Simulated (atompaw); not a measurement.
**Pseudopotential generation for Al: PAW (atompaw), PBE**

Aim: build the potential from the settings below, then test how well it stands in for the atom: scattering, ghost states and the plane-wave cutoff that it needs.

Program: atompaw 4.2.0.5. Reference atom: PBE, scalar-relativistic, spherical and spin-unpolarised. All values are calculated.

### Step 1. The atom and the settings

Typed settings, in words:

* element: aluminium (Al, Z = 13)
* type: PAW
* frozen core: [Ne]
* valence charge: 3
* reference configuration: 3s2 3p1
* partial waves: 3s (bound): rc 2.30 bohr; 3s channel at -0.25 Ry: rc 2.30 bohr; 3p (bound): rc 1.80 bohr; 3p channel at 1.5 Ry: rc 1.80 bohr; 3d channel at 0.4 Ry: rc 1.70 bohr
* local potential: bessel scheme, radius 1.65 bohr
* core correction: smooth core density matched at 1.25 bohr
* augmentation charge: gaussian compensation charge, radius 2.15 bohr; PAW radius 2.30 bohr; waves and projectors: custom polynom vanderbiltortho

An earlier all-electron run gives the scale for the radii.

All-electron outer shells of the reference configuration (PBE, scalar-relativistic, ld1.x):

```csv
shell,level (eV),outermost node (bohr),outermost maximum (bohr)
2s,-108.17,0.16,0.50
2p,-69.64,–,0.43
3s,-7.75,0.80,2.09
3p,-2.71,0.82,2.64
```

### Step 2. Generation

Al.input

```
Al 13
GGA-PBE scalarrelativistic loggrid 1500 logderivrange -3 5 201
3 3 0 0 0 0
3 1 1
0 0 0
c
c
v
c
v
2
2.30 2.15 1.65 1.25
y
-0.25
n
y
1.5
n
y
0.4
n
custom polynom vanderbiltortho gaussian
bessel
2.30
2.30
1.80
1.80
1.70
PWSCFOUT
UPFDX 0.0125d0 UPFXMIN -7.d0 UPFZMESH 13.d0
END
```

The run is started by

```console
$ atompaw < Al.input > Al.log
```

The output, the file Al (summary file):

```text
 Completed calculations for Al (AE)

 Exchange-correlation type: GGA, Perdew-Burke-Ernzerhof

 Radial integration grid is logarithmic 
 r0 =   6.0512684E-04 h =   7.8666489E-03   n =      1500 rmax =   8.0000000E+01

 Scalar relativistic calculation

 AEatom converged in  31 iterations
   nz     =  13.00
   delta  =       5.440530952873E-17

 All Electron Orbital energies:         
  n  l      occupancy      energy
  1  0      2.0000000E+00 -1.1106708E+02
  2  0      2.0000000E+00 -7.9499927E+00
  3  0      2.0000000E+00 -5.6982842E-01
  2  1      6.0000000E+00 -5.1186704E+00
  3  1      1.0000000E+00 -1.9933563E-01

 Total energy
   Total                    :     -485.36937290474447

 ---
 Completed calculations for Al (SC)

 Exchange-correlation type: GGA, Perdew-Burke-Ernzerhof

 Radial integration grid is logarithmic 
 r0 =   6.0512684E-04 h =   7.8666489E-03   n =      1500 rmax =   8.0000000E+01

 Scalar relativistic calculation

 SCatom converged in   1 iterations
   nz     =  13.00
   delta  =       1.586559051210E-17

 Valence Electron Orbital energies:         
  n  l      occupancy      energy
   3  0      2.0000000E+00 -5.6982842E-01
   3  1      1.0000000E+00 -1.9933563E-01

 Total energy
   Total                    :     -485.36937290458991
   Valence                  :      -39.22637731770865

 PAW parameters: 
       lmax =            2
         rc =    2.3023095083796785     
        irc =         1049
   rc_shape =    2.1618460066300975     
    rc_vloc =    1.6543539811720838     
    rc_core =    1.2560375085004925     
   Vloc: truncated form - Vps(r)=A.sin(qr)/r for r<rc
   Projector type: polynomial pseudization + Vanderbilt ortho.
   Gaussian compensation charge shape with gausstol =   1.0000E-04

 Number of basis functions     5
 No.   n  nodes  l      Energy         Cp coeff         Occ
  1    3    2    0   -0.5698284E+00  0.6433126E+04  0.2000000E+01
  2  999    3    0   -0.2500000E+00  0.1753455E+04  0.0000000E+00
  3    3    1    1   -0.1993356E+00 -0.2772126E+05  0.1000000E+01
  4  999    2    1    0.1500000E+01 -0.5798706E+03  0.0000000E+00
  5  999    0    2    0.4000000E+00 -0.6341641E+01  0.0000000E+00

 Eigenvalues of overlap operator (in the basis of projectors):
    1        3.53021510E-01
    2        4.02113395E-01
    3        1.30907488E+01
    4        1.55240521E+03
    5        4.99639326E+03

 Orbital leakage outside PAW augmentation regions
   orb  is_core?  %out_of_sphere
   1 0    T           0.00
   2 0    T           0.01
   3 0    F          54.10
   2 1    T           0.05
   3 1    F          76.48

 Summary of PAW energies
   Total valence energy     :    -39.22643321727391
   Smooth energy            :      3.81259196334467
   One center               :    -43.03902518061859
   Smooth kinetic           :      1.20000033780997
   Vloc energy              :      0.49374637864323
   Smooth exch-corr         :     -4.13431349429253
   One-center xc            :    -32.72763596555897
```

Run time: 2.3 s. Hardware: 1 thread of AMD EPYC 7R43, shared host.

All-electron and pseudo partial waves u(r) = r·R(r), from the program's wave files:

```tsv
r (bohr)	3p AE	3p PS	3s AE	3s PS
0.088	-0.0609	0.0009	0.1352	0.0321
0.177	-0.1455	0.0037	-0.0330	0.0649
0.265	-0.1979	0.0085	-0.1921	0.0977
0.354	-0.2142	0.0157	-0.2788	0.1315
0.442	-0.2014	0.0255	-0.2938	0.1656
0.531	-0.1681	0.0385	-0.2566	0.2010
0.619	-0.1226	0.0546	-0.1872	0.2367
0.708	-0.0695	0.0744	-0.0988	0.2736
0.796	-0.0138	0.0977	-0.0039	0.3106
0.885	0.0431	0.1248	0.0925	0.3484
0.973	0.0981	0.1549	0.1837	0.3858
1.062	0.1514	0.1881	0.2690	0.4233
1.150	0.2011	0.2230	0.3451	0.4594
1.238	0.2474	0.2592	0.4124	0.4943
1.327	0.2906	0.2960	0.4712	0.5277
1.415	0.3297	0.3317	0.5208	0.5584
1.504	0.3656	0.3662	0.5627	0.5866
1.592	0.3979	0.3980	0.5968	0.6111
1.681	0.4271	0.4271	0.6243	0.6322
1.769	0.4528	0.4528	0.6451	0.6490
1.858	0.4755	0.4755	0.6601	0.6618
1.946	0.4949	0.4949	0.6696	0.6702
2.035	0.5115	0.5115	0.6743	0.6745
2.123	0.5251	0.5251	0.6747	0.6747
2.212	0.5362	0.5362	0.6713	0.6713
2.300	0.5447	0.5447	0.6646	0.6646
```

### Step 3. Scattering by logarithmic derivatives

Taken from the files of the generation run. The phase is arctan(r·u′/u) with u = r·R, unwrapped, with energies in Ry. A pole is an energy at which the radial function vanishes at the test radius. The pseudo phase is shifted by a multiple of π to meet the all-electron one at the reference energy. Levels narrower than the energy grid can be missing from the poles. Where the grid stepped over a known ghost or core level, its pole and its step of π were put in at the level's energy. The last column is the largest difference on the grid between −1 and +1 Ry.

| channel | radius (bohr) | reference (Ry) | poles AE | poles PS | window around the reference with phases within 0.05 rad (Ry) | largest difference near zero (rad) |
| --- | --- | --- | --- | --- | --- | --- |
| s | 2.30 | -0.57 | 1.54 | 1.54 | below 4.1 | 0.000 |
| p | 2.30 | -0.20 | 2.39 | -0.30, 2.40 | above -0.3 | 3.139 |
| d | 2.30 | 0.40 | 3.01 | 3.06 | below 4.8 | 0.001 |

Phases (rad) along the scan:

```tsv
E (Ry)	p AE	p PS	s AE	s PS
-3.00	1.291	4.430	1.249	1.248
-2.52	1.258	4.397	1.198	1.197
-2.04	1.213	4.352	1.116	1.116
-1.56	1.145	4.284	0.966	0.966
-1.08	1.028	4.168	0.618	0.618
-0.60	0.791	3.930	-0.246	-0.246
-0.12	0.201	0.201	-1.020	-1.020
0.36	-0.716	-0.715	-1.320	-1.320
0.84	-1.183	-1.183	-1.459	-1.459
1.32	-1.381	-1.381	-1.542	-1.542
1.80	-1.487	-1.487	-1.601	-1.602
2.28	-1.557	-1.557	-1.650	-1.652
2.76	-1.612	-1.610	-1.697	-1.701
3.24	-1.660	-1.657	-1.748	-1.756
3.72	-1.709	-1.702	-1.810	-1.832
4.20	-1.767	-1.752	-1.900	-1.959
4.68	-1.844	-1.815	-2.051	-2.263
```

### Step 4. Plane-wave convergence, by spherical Bessel functions

A separate test, outside the generator: the pseudo-atom's Hamiltonian at the reference potential is diagonalised in spherical Bessel functions j_l(qr) that vanish at 20 bohr, with q² up to the cutoff.

All-electron valence levels (Ry): 3s -0.5698, 3p -0.1993. The lowest levels of each channel (Ry) by cutoff; the last column sums, over occupied levels, occupation times the distance from the level at 400 Ry. A positive value at high cutoff is not a bound level.

```tsv
cutoff (Ry)	s #1	p #1	p #2	d #1	f #1	Σ f·Δε (mRy)
6	-0.5664	-0.1976	0.0244	0.0455	0.1021	8.5
8	-0.5691	-0.1978	0.0244	0.0454	0.1021	2.9
10	-0.5697	-0.1982	0.0243	0.0453	0.1021	1.4
12	-0.5698	-0.1987	0.0243	0.0452	0.1021	0.8
15	-0.5698	-0.1991	0.0242	0.0452	0.1021	0.3
18	-0.5698	-0.1992	0.0242	0.0452	0.1021	0.2
400	-0.5698	-0.2986	-0.1993	0.0452	0.1021	0.0
```

The sum stays within 10 mRy from 6 Ry or less and within 1 mRy from 12 Ry. The sum leaves out empty levels, which can need more. Ghost test: ghost state, bound below the all-electron valence or empty levels of the same l: p at -4.1 eV.

### Step 5. Summary of results

| quantity | value |
| --- | --- |
| cutoffs for 10 and 1 mRy, occupied levels | 6 Ry or less and 12 Ry |
| bound ghosts | p at -4.06 eV |
| largest phase difference near zero energy, channels read | 3.139 rad |
| lowest eigenvalue of the overlap (Bessel basis) | 0.232 (s) |
| share of valence orbitals outside the PAW sphere | 3s 54 %, 3p 76 % |
| UPF file | written |

In words: A bound ghost (p) makes it unfit for use: electrons can fall into a state that the atom doesn't have. By its cutoff, 6 Ry or less for the looser tolerance, it is soft on the atom. The slowest occupied level is 3p: taken alone it needs 12 Ry to come within 1 mRy, against 8 Ry for 3s. Near zero energy the largest phase difference among the channels read is 3.14 rad, in the p channel (at the energies tabulated). A step near π is an extra or missing state, not a misfit of shape. The pseudo curves have a pole with no partner nearby in the atom's: p at -0.30 Ry.
